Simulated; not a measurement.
# Cu started in the widest void in zincblende CdS, 65 atoms, charge +1, part 2 of 2

unnamed code, PAW.

### Step 5. Single point with HSE06

Contents of in.yaml:

```yaml
crystal:
  lattice:
    - [11.648985, 0.000000, 0.000000]
    - [0.000000, 11.648985, 0.000000]
    - [0.000000, 0.000000, 11.648985]
  atoms:
    - { symbol: Cd, position: [0.000062, 0.999148, 0.998971] }
    - { symbol: Cd, position: [0.003879, 0.995647, 0.500662] }
    - { symbol: Cd, position: [0.003879, 0.500839, 0.995470] }
    - { symbol: Cd, position: [0.998151, 0.499976, 0.499799] }
    - { symbol: Cd, position: [0.499603, 0.994893, 0.994716] }
    - { symbol: Cd, position: [0.500438, 0.003214, 0.499909] }
    - { symbol: Cd, position: [0.500438, 0.500086, 0.003037] }
    - { symbol: Cd, position: [0.541225, 0.469354, 0.469176] }
    - { symbol: Cd, position: [0.251464, 0.249398, 0.999995] }
    - { symbol: Cd, position: [0.249872, 0.254185, 0.499792] }
    - { symbol: Cd, position: [0.248594, 0.751206, 0.002596] }
    - { symbol: Cd, position: [0.246744, 0.754770, 0.501520] }
    - { symbol: Cd, position: [0.751425, 0.247986, 0.997516] }
    - { symbol: Cd, position: [0.761487, 0.238609, 0.501647] }
    - { symbol: Cd, position: [0.749163, 0.748323, 0.999076] }
    - { symbol: Cd, position: [0.745747, 0.749094, 0.501160] }
    - { symbol: Cd, position: [0.251464, 0.000173, 0.249221] }
    - { symbol: Cd, position: [0.248594, 0.002773, 0.751029] }
    - { symbol: Cd, position: [0.249872, 0.499969, 0.254007] }
    - { symbol: Cd, position: [0.246744, 0.501697, 0.754593] }
    - { symbol: Cd, position: [0.751425, 0.997693, 0.247809] }
    - { symbol: Cd, position: [0.749163, 0.999253, 0.748146] }
    - { symbol: Cd, position: [0.761487, 0.501824, 0.238432] }
    - { symbol: Cd, position: [0.745747, 0.501337, 0.748917] }
    - { symbol: Cd, position: [0.002529, 0.248183, 0.248006] }
    - { symbol: Cd, position: [0.998359, 0.249338, 0.747713] }
    - { symbol: Cd, position: [0.998359, 0.747890, 0.249161] }
    - { symbol: Cd, position: [0.998821, 0.751090, 0.750913] }
    - { symbol: Cd, position: [0.496268, 0.238664, 0.238487] }
    - { symbol: Cd, position: [0.501153, 0.254712, 0.751234] }
    - { symbol: Cd, position: [0.501153, 0.751411, 0.254535] }
    - { symbol: Cd, position: [0.493676, 0.750418, 0.750240] }
    - { symbol: S, position: [0.126643, 0.122993, 0.122816] }
    - { symbol: S, position: [0.125874, 0.126232, 0.622843] }
    - { symbol: S, position: [0.125874, 0.623020, 0.126055] }
    - { symbol: S, position: [0.124117, 0.624743, 0.624566] }
    - { symbol: S, position: [0.626887, 0.117908, 0.117731] }
    - { symbol: S, position: [0.624100, 0.127602, 0.625305] }
    - { symbol: S, position: [0.624100, 0.625482, 0.127425] }
    - { symbol: S, position: [0.611943, 0.617769, 0.617592] }
    - { symbol: S, position: [0.373741, 0.375590, 0.126293] }
    - { symbol: S, position: [0.381382, 0.384955, 0.618082] }
    - { symbol: S, position: [0.376592, 0.873137, 0.126078] }
    - { symbol: S, position: [0.373961, 0.877945, 0.624229] }
    - { symbol: S, position: [0.881508, 0.371576, 0.117633] }
    - { symbol: S, position: [0.872289, 0.375981, 0.624575] }
    - { symbol: S, position: [0.875271, 0.872258, 0.122487] }
    - { symbol: S, position: [0.873654, 0.872826, 0.623312] }
    - { symbol: S, position: [0.373741, 0.126470, 0.375413] }
    - { symbol: S, position: [0.376592, 0.126255, 0.872960] }
    - { symbol: S, position: [0.381382, 0.618259, 0.384778] }
    - { symbol: S, position: [0.373961, 0.624406, 0.877768] }
    - { symbol: S, position: [0.881508, 0.117811, 0.371399] }
    - { symbol: S, position: [0.875271, 0.122664, 0.872081] }
    - { symbol: S, position: [0.872289, 0.624752, 0.375804] }
    - { symbol: S, position: [0.873654, 0.623489, 0.872649] }
    - { symbol: S, position: [0.122728, 0.375330, 0.375153] }
    - { symbol: S, position: [0.126283, 0.371738, 0.871988] }
    - { symbol: S, position: [0.126283, 0.872165, 0.371561] }
    - { symbol: S, position: [0.125759, 0.874322, 0.874145] }
    - { symbol: S, position: [0.649478, 0.348561, 0.348384] }
    - { symbol: S, position: [0.624953, 0.376679, 0.877053] }
    - { symbol: S, position: [0.624953, 0.877230, 0.376502] }
    - { symbol: S, position: [0.624840, 0.870062, 0.869885] }
    - { symbol: Cu, position: [0.395147, 0.578684, 0.578507] }
  symmetry: { detect: false }
kpoints:
  mp_grid: { grid: [1, 1, 1], shift: [0.25, 0.25, 0.25] }
hamiltonian:
  xc: hse06
total_charge: 1
scf:
  occupations: { method: fermi_dirac, width: 0.01 }
output:
  forces: true
  eigenvalues: true
  populations: true
  charged_corrections: { epsilon: 8.9 }
  eigenstates: { kpoints: [[0.25, 0.25, 0.25]], e_range: [-6.0, 6.0], localisation: true }
```

Run with:

```sh
> dft run in.yaml --threads 8 --pin off --max-ram 118750MiB --runs-dir r --events-out ev --progress --plain --backend cuda --devices 0,
```

Log:

```text
Pseudopotentials: kind: paw
Functional definition: HSE06
  parameter a = 0.25
  parameter omega = 0.11/bohr
  exchange = pbe_x - a*pbe_x_sr(omega) + a*exact_x_sr(omega)
  correlation = pbe_c
Crystal: 65 atoms, lattice volume = 1580.754 Å³
Basis set: ecut = 420 eV, 31031 PW (Γ), exchange–correlation on 160×160×160 points (8 copies of the dense FFT grid, shifted against one another)
Bands: 510, of which v1, the nominal top of the filled ones, is band 425 counted from 1 (424 counted from 0)
Symmetry: 1 space group operations
k-points: 1
Non-local potential: Cd, projectors of the file, l = 0: 3, l = 1: 2, l = 2: 2, l = 3: 1
Non-local potential: S, projectors of the file, l = 0: 2, l = 1: 2, l = 2: 2
Non-local potential: Cu, projectors of the file, l = 0: 3, l = 1: 2, l = 2: 3, l = 3: 1
PAW form: soft (Blöchl's): semilocal exchange-correlation on the pseudo side does not see the compensation charge
PAW frozen core: Cd, regenerated for the run's functional, and the local potential with it (the file was generated under x = pbe(κ = 0.804, μ = 0.2195149727645171), c = pbe(β = 0.06672455060314922))
PAW frozen core: S, regenerated for the run's functional, and the local potential with it (the file was generated under x = pbe(κ = 0.804, μ = 0.2195149727645171), c = pbe(β = 0.06672455060314922))
PAW frozen core: Cu, regenerated for the run's functional, and the local potential with it (the file was generated under x = pbe(κ = 0.804, μ = 0.2195149727645171), c = pbe(β = 0.06672455060314922))
PAW one-centre angular grid: Cd, 590 points (default); XC on 64 Gauss nodes
PAW one-centre angular grid: S, 110 points (default); XC on 64 Gauss nodes
PAW one-centre angular grid: Cu, 590 points (default); XC on 64 Gauss nodes
Initial density: superposition of atomic densities (neutral atoms scaled as one to the charged cell's electrons: chi_scale 0, normalization atom), corrected by the library's trained network
Initial wavefunctions: pseudopotential atomic-orbital guess
Functional: x = pbe(κ = 0.804, μ = 0.2195149727645171), c = pbe(β = 0.06672455060314922), warm-up for x = pbe(κ = 0.804, μ = 0.2195149727645171) + 0.25 (exact − pbe) at short range (hse, ω = 0.20786987370883472 Å⁻¹), c = pbe(β = 0.06672455060314922); HSE06 as pw.x's `hse` composes it (authors' and Libxc's form: `xc: wpbeh`)
SCF iter   1: F=—  HF=-299681.492494 eV  |F-HF|=—  |Δ(HF+E_count)|=         —  Δρ=5.64e-3  dr2=5.54e-1  ethr=1.77e-3  ⟨swp⟩=18.0  Hψ=2470  notcnv=0
preconditioner: auto → none  [insulator: Δε(μ)=1.952 eV  Ē_g=11.410 eV  σ=0.010 eV  W_gap=1.00  n_scr=388 (ndim 8)  ℏωp=22.6 eV  f_vac=0.127  D(μ)=0.00/eV (n_scr^D=0)]
SCF iter   2: F=—  HF=-299681.374060 eV  |F-HF|=—  |Δ(HF+E_count)|=   1.18e-1  Δρ=4.50e-3  dr2=2.70e-1  ethr=6.52e-5  ⟨swp⟩=9.0  Hψ=1656  notcnv=0  defer=9
SCF iter   3: F=—  HF=-299681.334159 eV  |F-HF|=—  |Δ(HF+E_count)|=   3.99e-2  Δρ=2.74e-3  dr2=9.61e-2  ethr=3.18e-5  ⟨swp⟩=20.0  Hψ=1288  notcnv=1  defer=1
iter 4 solved again at ethr=5.45e-7 eV; its pass at ethr=1.13e-5 eV (dr2=4.63e-3 eV) is discarded
SCF iter   4: F=—  HF=-299681.317125 eV  |F-HF|=—  |Δ(HF+E_count)|=   1.70e-2  Δρ=6.33e-4  dr2=4.51e-3  ethr=5.45e-7  ⟨swp⟩=6.0  Hψ=2234  notcnv=0  defer=9
SCF iter   5: F=—  HF=-299681.317976 eV  |F-HF|=—  |Δ(HF+E_count)|=   8.52e-4  Δρ=2.17e-4  dr2=1.97e-3  ethr=5.30e-7  ⟨swp⟩=8.0  Hψ=1285  notcnv=0  defer=5
SCF iter   6: F=—  HF=-299681.317736 eV  |F-HF|=—  |Δ(HF+E_count)|=   2.40e-4  Δρ=1.69e-4  dr2=4.04e-4  ethr=2.32e-7  ⟨swp⟩=7.0  Hψ=1044  notcnv=0  defer=5
SCF iter   7: F=-299681.317688 eV  HF=-299681.317716 eV  |F-HF|=2.80e-5  |Δ(HF+E_count)|=   2.06e-5  Δρ=5.43e-5  dr2=4.73e-5  ethr=4.75e-8  ⟨swp⟩=5.0  Hψ=1084  notcnv=0  defer=4
SCF 1 stopped early in 7 iterations: F = -299681.317688 eV  dr2 = 4.73e-5
Initial density: handed on by an earlier stage of this run
Initial wavefunctions: those handed on with the density
Functional: x = pbe(κ = 0.804, μ = 0.2195149727645171) + 0.25 (exact − pbe) at short range (hse, ω = 0.20786987370883472 Å⁻¹), c = pbe(β = 0.06672455060314922); HSE06 as pw.x's `hse` composes it (authors' and Libxc's form: `xc: wpbeh`)
Exchange kernel: α = 0.2500, screened, ω = 0.2079 Å⁻¹, Wigner–Seitz truncation, v(0) = 969.4660 eV·Å³, q-mesh 1×1×1, nearest image of the exchange supercell L = 11.65 Å, pair-density grid 54×54×54, without the augmentation charges, whose exchange is taken in its separable form (sized by the pseudopotential files, 80×80×80 at the most)
Frozen-core exchange: fock
SCF iter   1: F=—  HF=-299820.718873 eV  |F-HF|=—  |Δ(HF+E_count)|=         —  Δρ=9.25e-3  dr2=1.03e0  ethr=5.57e-8  ⟨swp⟩=13.0  Hψ=3107  notcnv=0
preconditioner: auto → none  [insulator: Δε(μ)=2.961 eV  Ē_g=13.326 eV  σ=0.010 eV  W_gap=1.00  n_scr=388 (ndim 8)  ℏωp=22.6 eV  f_vac=0.129  D(μ)=0.00/eV (n_scr^D=0)]
SCF iter   2: F=—  HF=-299820.612353 eV  |F-HF|=—  |Δ(HF+E_count)|=   1.07e-1  Δρ=6.95e-3  dr2=6.21e-1  ethr=5.57e-8  ⟨swp⟩=6.0  Hψ=2433  notcnv=0
SCF iter   3: F=—  HF=-299820.488452 eV  |F-HF|=—  |Δ(HF+E_count)|=   1.24e-1  Δρ=3.41e-3  dr2=1.53e-1  ethr=5.57e-8  ⟨swp⟩=6.0  Hψ=2037  notcnv=0
SCF iter   4: F=—  HF=-299820.725694 eV  |F-HF|=—  |Δ(HF+E_count)|=   2.37e-1  Δρ=2.51e-3  dr2=6.84e-2  ethr=5.57e-8  ⟨swp⟩=6.0  Hψ=2320  notcnv=0
SCF iter   5: F=—  HF=-299820.711424 eV  |F-HF|=—  |Δ(HF+E_count)|=   1.43e-2  Δρ=8.09e-4  dr2=9.53e-3  ethr=5.57e-8  ⟨swp⟩=5.0  Hψ=1870  notcnv=0
SCF iter   6: F=—  HF=-299820.710087 eV  |F-HF|=—  |Δ(HF+E_count)|=   1.34e-3  Δρ=1.63e-4  dr2=1.13e-3  ethr=5.57e-8  ⟨swp⟩=4.0  Hψ=1595  notcnv=0
SCF iter   7: F=—  HF=-299820.717232 eV  |F-HF|=—  |Δ(HF+E_count)|=   7.15e-3  Δρ=4.10e-4  dr2=2.10e-3  ethr=4.28e-8  ⟨swp⟩=6.0  Hψ=1703  notcnv=0
SCF iter   8: F=-299820.716624 eV  HF=-299820.716674 eV  |F-HF|=5.05e-5  |Δ(HF+E_count)|=   5.58e-4  Δρ=6.62e-5  dr2=7.68e-5  ethr=4.28e-8  ⟨swp⟩=4.0  Hψ=1109  notcnv=0
SCF 2 stopped early in 8 iterations: F = -299820.716624 eV  dr2 = 7.68e-5
  Residual-converged pass: ⟨swp⟩=4.0  Hψ=1484  notcnv=0  max |occ|·‖R‖ = 6.1e-6 eV (tolerance 6.7e-6 eV)  dr2=7.64e-5  dr2_onsite=9.33e-6  max |Δocc| = 0.0e0
hybrid outer 1: dexx = +2.804e-1 eV, tail = 7.62e-4 eV
SCF iter   1: F=—  HF=-299820.715550 eV  |F-HF|=—  |Δ(HF+E_count)|=         —  Δρ=8.94e-5  dr2=7.50e-5  ethr=4.48e-7  ⟨swp⟩=9.0  Hψ=1286  notcnv=0
preconditioner: auto → none  [insulator: Δε(μ)=2.978 eV  Ē_g=13.256 eV  σ=0.010 eV  W_gap=1.00  n_scr=388 (ndim 8)  ℏωp=22.6 eV  f_vac=0.134  D(μ)=0.00/eV (n_scr^D=0)]
SCF iter   2: F=—  HF=-299820.715529 eV  |F-HF|=—  |Δ(HF+E_count)|=   2.03e-5  Δρ=1.50e-5  dr2=2.41e-6  ethr=7.93e-9  ⟨swp⟩=4.0  Hψ=1214  notcnv=0
SCF iter   3: F=—  HF=-299820.715535 eV  |F-HF|=—  |Δ(HF+E_count)|=   5.43e-6  Δρ=6.52e-6  dr2=1.47e-6  ethr=2.02e-10  ⟨swp⟩=8.0  Hψ=1563  notcnv=0  defer=1
SCF iter   4: F=—  HF=-299820.715535 eV  |F-HF|=—  |Δ(HF+E_count)|=   1.71e-7  Δρ=2.73e-6  dr2=1.00e-6  ethr=1.66e-10  ⟨swp⟩=4.0  Hψ=1167  notcnv=0
SCF iter   5: F=—  HF=-299820.715535 eV  |F-HF|=—  |Δ(HF+E_count)|=   2.31e-7  Δρ=7.75e-7  dr2=2.65e-8  ethr=1.11e-10  ⟨swp⟩=3.0  Hψ=1003  notcnv=0
SCF iter   6: F=—  HF=-299820.715535 eV  |F-HF|=—  |Δ(HF+E_count)|=   1.03e-7  Δρ=1.06e-6  dr2=2.15e-8  ethr=1.27e-11 (applied; sched 2.07e-12)  ⟨swp⟩=9.0  Hψ=1324  notcnv=0  defer=11
SCF iter   7: F=-299820.715535 eV  HF=-299820.715535 eV  |F-HF|=8.15e-10  |Δ(HF+E_count)|=   5.36e-9  Δρ=2.85e-7  dr2=1.51e-9  ethr=1.29e-11 (applied; sched 2.07e-12)  ⟨swp⟩=5.0  Hψ=972  notcnv=0  defer=8
SCF 3 converged in 7 iterations: F = -299820.715535 eV  dr2 = 1.51e-9
  Residual-converged pass: ⟨swp⟩=3.0  Hψ=943  notcnv=0  max |occ|·‖R‖ = 2.4e-6 eV (tolerance 2.5e-6 eV)  dr2=1.45e-9  dr2_onsite=9.26e-11  max |Δocc| = 0.0e0
[... from here the SCF cycle lines were not kept, up to the last twenty ...]
hybrid outer 2: dexx = +7.980e-6 eV, tail = 2.97e-7 eV, Δε = 2.07e-2 eV (about 5.38e-4 eV left of the loop's levels), ΔF = 2.13e-3 eV/Å (tail 5.52e-4)
NSCF: frozen V_eff on 1 k-points
hybrid SCF converged: 2 outer / 15 inner (+7 warm-up), last move |dexx| = 7.98e-6 eV, tail = 2.97e-7 eV
Stability not checked: this state was not tested for a lower state beside it, because the functional holds exact exchange (a hybrid, or Hartree-Fock), whose exchange loop this test does not read (fock_operator; see scf.lower_state_search)
Free energy (F): -299820.715536 eV
Harris-Foulkes:  -299820.715536 eV  (|F-HF|=8.15e-10)
Internal energy: -299820.715536 eV  (E = F + TS)
E sigma→0 (E₀):  -299820.715536 eV
Fermi energy:    7.866928 eV
--- Per-component energies (eV) ---
  E_band       = -18659.934094
  E_kinetic    = 19905.165264
  E_local      = -134563.810378  (includes V_loc(G=0)·N_el)
  E_nonlocal   = 2421.713966
  E_hartree    = 61902.986378
  E_xc         = -7073.762537
  E_vxc        = -7946.138060  (∫ρ·V_xc dr)
  E_exx        = -3297.933273  (= α·E_x^exact, valence–valence)
  E_paw        = -150208.809667  (= ΣΔE_a)
  E_vpaw       = -15686.979889  (= ΣTr[D̂ρ^β])
  E_aug_tail   = 0.000774  (compensation charges beyond the density's cutoff)
  E_ewald      = -88883.789443
  E_core_change = -22.476589  (= ΣΔE_core)
  E_smearing   = -0.000000  (= −TS)
  E_closure    = -0.000031  (closes the sum)
  E_deformation_potential = 13.007927  (in the stress; not in F)
  Σ components = -299820.715536   (vs F -299820.715536, Δ=-5.82e-11)
--- Forces (eV/Å), atoms counted from 1 ---
  atom   1  Cd    -0.00841857     0.00090243     0.00090696
  atom   2  Cd    -0.00443602    -0.00086497    -0.01044679
  atom   3  Cd    -0.00441542    -0.01043586    -0.00087898
  atom   4  Cd    -0.00969698    -0.00968068    -0.00968107
  atom   5  Cd    -0.00066746    -0.00223646    -0.00222600
  atom   6  Cd    -0.00087974     0.00285512    -0.00678557
  atom   7  Cd    -0.00089020    -0.00677916     0.00284817
  atom   8  Cd     0.01504570    -0.01574621    -0.01574159
  atom   9  Cd    -0.01163045    -0.00536873    -0.00291311
  atom  10  Cd    -0.00042350    -0.01131440     0.00272499
  atom  11  Cd    -0.00847156     0.00250551     0.00338216
  atom  12  Cd    -0.07358625     0.08004264    -0.07507890
  atom  13  Cd    -0.00362625    -0.00556834     0.00247589
  atom  14  Cd     0.00336324    -0.01559422    -0.01080138
  atom  15  Cd    -0.00399735     0.00338383    -0.00314522
  atom  16  Cd     0.00342001     0.00393597    -0.00192921
  atom  17  Cd    -0.01164586    -0.00297856    -0.00536267
  atom  18  Cd    -0.00848489     0.00337963     0.00250504
  atom  19  Cd    -0.00040974     0.00272054    -0.01125330
  atom  20  Cd    -0.07358242    -0.07507960     0.08004539
  atom  21  Cd    -0.00360776     0.00248606    -0.00555470
  atom  22  Cd    -0.00398699    -0.00314228     0.00337917
  atom  23  Cd     0.00336717    -0.01083463    -0.01560800
  atom  24  Cd     0.00342109    -0.00191815     0.00393612
  atom  25  Cd    -0.01022976    -0.00592001    -0.00594199
  atom  26  Cd    -0.00357951    -0.00727533     0.00493118
  atom  27  Cd    -0.00357455     0.00495540    -0.00726964
  atom  28  Cd    -0.00996236     0.00428081     0.00428694
  atom  29  Cd    -0.00155887    -0.01288638    -0.01289255
  atom  30  Cd    -0.01461960    -0.01030613    -0.00678046
  atom  31  Cd    -0.01463312    -0.00678759    -0.01032130
  atom  32  Cd     0.05769750     0.05980381     0.05987639
  atom  33  S      0.01234489     0.00170003     0.00166886
  atom  34  S      0.00811391     0.00849190     0.00123807
  atom  35  S      0.00810297     0.00125452     0.00847264
  atom  36  S      0.06022708     0.00378692     0.00378796
  atom  37  S      0.00035309    -0.00453195    -0.00453894
  atom  38  S     -0.00120581     0.01351719     0.00447850
  atom  39  S     -0.00121103     0.00447377     0.01351891
  atom  40  S      0.06907063    -0.00704885    -0.00704779
  atom  41  S      0.00404954     0.01097436     0.01329809
  atom  42  S      0.01834536    -0.15325108     0.02364705
  atom  43  S      0.00907296    -0.00375834     0.00987560
  atom  44  S     -0.00112794    -0.04247707    -0.00126982
  atom  45  S      0.01115065     0.00766332    -0.00101607
  atom  46  S     -0.00834495     0.01444394     0.00248908
  atom  47  S      0.00545716    -0.00471361     0.00127194
  atom  48  S      0.00000863    -0.00693302     0.00194027
  atom  49  S      0.00404558     0.01333189     0.01100806
  atom  50  S      0.00908875     0.00986416    -0.00377492
  atom  51  S      0.01832952     0.02363741    -0.15327051
  atom  52  S     -0.00109370    -0.00123815    -0.04251608
  atom  53  S      0.01115541    -0.00111008     0.00766574
  atom  54  S      0.00545659     0.00126580    -0.00472385
  atom  55  S     -0.00834780     0.00248533     0.01444861
  atom  56  S      0.00000893     0.00194726    -0.00694598
  atom  57  S      0.00684967     0.00996295     0.00993359
  atom  58  S      0.00415063     0.00087601     0.00206547
  atom  59  S      0.00415868     0.00209108     0.00086568
  atom  60  S      0.00894531    -0.00378599    -0.00379286
  atom  61  S      0.01945484    -0.00145289    -0.00145808
  atom  62  S     -0.00032011     0.00646802    -0.00287518
  atom  63  S     -0.00030930    -0.00287188     0.00647660
  atom  64  S      0.00423346    -0.00222064    -0.00222558
  atom  65  Cu    -0.07519554     0.14652698     0.14653474
  max |Σ_I F_I| component: 3.18e-4 eV/Å
--- Charged-cell corrections in eV (Makov–Payne, q = +1.000 e, ε = 8.900) ---
  F (periodic)     = -299820.715536  (uncorrected; the corrections below are reported, never added to it)
  E_corr1          = +0.197037  (monopole, q²α_M/2εL)
  F Makov-Payne    = -299820.518499  (F + E_corr1; no measured alignment; for a localised charge, not one spread in a band: unchecked)
--- Band table (eV) ---
  k-point 0: bands = [... 413 lower levels ..., "5.7898", "5.7957", "5.8048", "5.8521", "5.8770", "5.9130", "5.9295", "6.0210", "6.0462", "6.0750", "6.3467", "6.3776", "9.3558", "10.2495", "10.4968", "10.5622", "10.5969", "10.7013", "10.9929", "11.0107", "11.0260", "11.1385", "11.1542", "11.1646", ... 73 higher levels ...]
--- Löwdin populations: 65 sites ---
  site symbol       q [e]
     0     Cd     18.6778
     1     Cd     18.6792
     2     Cd     18.6792
     3     Cd     18.6772
     4     Cd     18.6792
     5     Cd     18.6766
     6     Cd     18.6766
     7     Cd     18.7063
     8     Cd     18.6785
     9     Cd     18.6800
    10     Cd     18.6791
    11     Cd     18.6857
    12     Cd     18.6765
    13     Cd     18.6824
    14     Cd     18.6792
    15     Cd     18.6819
    16     Cd     18.6785
    17     Cd     18.6791
    18     Cd     18.6800
    19     Cd     18.6857
    20     Cd     18.6765
    21     Cd     18.6792
    22     Cd     18.6824
    23     Cd     18.6819
    24     Cd     18.6761
    25     Cd     18.6782
    26     Cd     18.6782
    27     Cd     18.6802
    28     Cd     18.6787
    29     Cd     18.6799
    30     Cd     18.6799
    31     Cd     18.6828
    32      S      7.1260
    33      S      7.1235
    34      S      7.1235
    35      S      7.1145
    36      S      7.1247
    37      S      7.1239
    38      S      7.1239
    39      S      7.0943
    40      S      7.1237
    41      S      7.0728
    42      S      7.1235
    43      S      7.1171
    44      S      7.1249
    45      S      7.1249
    46      S      7.1257
    47      S      7.1233
    48      S      7.1237
    49      S      7.1235
    50      S      7.0728
    51      S      7.1171
    52      S      7.1249
    53      S      7.1257
    54      S      7.1249
    55      S      7.1233
    56      S      7.1250
    57      S      7.1173
    58      S      7.1173
    59      S      7.1248
    60      S      7.0819
    61      S      7.1245
    62      S      7.1245
    63      S      7.1195
    64     Cu     18.4995
  spilling = 0.007020 (of n_electrons = 850.000000)
```

Run time: 65 s. Hardware: 1 × NVIDIA GB300 Max-Q with 8 threads of Arm Neoverse-V2, shared host; peak host memory 5.3 GiB.

Top filled level 6.378 eV, lowest empty level 9.356 eV: 2.98 eV apart at the single k point (¼, ¼, ¼). This point lies off Γ, so the spacing can exceed the gap by much.

Frontier states and how far they spread:

```
level (eV)  spin  filling  atoms sharing it  main element  its share  largest atom
     -0.46  both     2.00              36.8             S       0.75             –
     -0.45  both     2.00              34.0             S       0.74             –
     -0.36  both     2.00              39.0             S       0.81             –
     -0.33  both     2.00              29.4             S       0.73             –
     -0.30  both     2.00              30.1             S       0.73             –
     -0.03  both     2.00              45.2             S       0.81             –
      0.00  both     2.00              43.3             S       0.78             –
      2.98  both     0.00              58.0            Cd       0.50             –
```

### Step 6. Results

The summary covers parts 1 to 2.

| level | time | top filled to lowest empty (eV) |
| --- | --- | --- |
| PBEsol, relaxation | 22 s (GPU) | 1.84 |
| HSE06 | 61 s (GPU) | 3.02 |
| HSE06, at the band's top | 65 s (GPU) | 2.98 |

| quantity | value |
| --- | --- |
| relaxation | 15 recorded steps, 1.45 eV gained |
| largest shift | 1.83 Å (Cu65) |
| barrier forwards, backwards | 0.57, 0.01 eV |
| jump | Cu by 2.48 Å |
| band iterations | 10 |
| top less start by HSE06 | 0.63 eV |

**Reading.** Relaxation gains 1.45 eV, with shifts up to 1.83 Å (Cu65). The PBEsol barrier is 0.57 eV forwards and 0.01 eV back, about 22 times kT at 300 K, without charge corrections. The cell's size and k points aren't converged for it. The top is a first-order saddle. On the same two geometries HSE06 gives 0.63 eV. At the same k points, PBEsol gives a spacing 1.17 eV smaller than the 3.02 eV of HSE06. In a defect cell this spacing can involve defect levels, so it need not be the gap.
